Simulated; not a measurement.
# GePNH (sextet): trial inputs and their diagnosis

2 inputs are run for GePNH (sextet) as typed; the log has to tell whether the result can be used and what must change.

The runs use an electronic-structure code, Gaussian basis; the settings change from run to run.

31 further runs of the same task are left out: 7 for a known fault of the program, 8 that didn't finish, 16 set aside as unsound or not needed.

**1. The geometry**

The geometry is a PBE0/def2-TZVP stationary point (not a proven minimum) of the parent state, kept for this charge and spin. No spin-orbit coupling is included. 

4 atoms, charge 0, spin multiplicity 6.

Atoms are counted from 1 here; the program's logs count them from 0.

Bond lengths: Ge1–P2 2.340 Å, P2–N3 1.544 Å, N3–H4 1.008 Å. Angles: Ge1–P2–N3 112.6°, P2–N3–H4 134.4°.

**2. Attempt 1**

Input file in.yaml:

```yaml
crystal:
  periodic: [false, false, false]
  atoms:
    - {symbol: Ge, position_ang: [0.000000, -0.088165, 1.003333]}
    - {symbol: P, position_ang: [0.000000, 0.538146, -1.251469]}
    - {symbol: N, position_ang: [0.000000, -0.676259, -2.205119]}
    - {symbol: H, position_ang: [0.000000, -0.785688, -3.207505]}
basis:
  gaussian: {orbitals: STO-3G, point_charges: [{charge: 0.50, position_ang: [3.646, -0.325, -0.482]}]}
magnetization: {spin_polarized: false, initial_magnetization: 5}
correlation: {method: fic_mrcisd_q, electrons: outside_noble_gas, active_space: {window: {electrons: 7, orbitals: 7}, states: [{multiplicity: 6, weights: [1, 1]}], root: 2}}
scf: {lower_state_search: light}
```

On the command line:

```
> dft run in.yaml --threads 1 --pin off --events-out ev --progress --plain --max-ram 2393MiB
```

The log of the run:

```text
Error: the active space averages no state 2, counted from zero
```

It took 0.03 s on 1 thread of Arm Neoverse V2, shared host.

Diagnosis: The run was refused. The root asked for lies beyond the states averaged. Fix: average more states or name a lower root.

**3. Attempt 2**

Input file in.yaml:

```yaml
crystal:
  periodic: [false, false, false]
  atoms:
    - {symbol: Ge, position_ang: [0.000000, -0.088165, 1.003333]}
    - {symbol: P, position_ang: [0.000000, 0.538146, -1.251469]}
    - {symbol: N, position_ang: [0.000000, -0.676259, -2.205119]}
    - {symbol: H, position_ang: [0.000000, -0.785688, -3.207505]}
basis:
  gaussian: {orbitals: cc-pVDZ}
correlation: {method: sc_nevpt2, electrons: outside_noble_gas, active_space: {window: {electrons: 7, orbitals: 7}}}
magnetization: {spin_polarized: true, initial_magnetization: 5}
```

Launched as before.

The log of the run:

```text
Error: invalid value for `correlation.active_space`: it starts from restricted Hartree–Fock orbitals; set hamiltonian.xc: hf without magnetization.spin_polarized
```

Run time: 0.03 s. Hardware: 1 thread of Arm Neoverse V2, shared host.

Diagnosis: The run was refused. An active space is asked on unrestricted orbitals. Cure: drop spin_polarized: true.

**4. How the runs ended**

| attempt | level | ended | cause | time |
| --- | --- | --- | --- | --- |
| 1 | MRCISD+Q(7,7)/STO-3G | refused | the root asked for lies beyond the states averaged | 0.03 s |
| 2 | NEVPT2(7,7)/cc-pVDZ | refused | an active space is asked on unrestricted orbitals | 0.03 s |

2 refused.
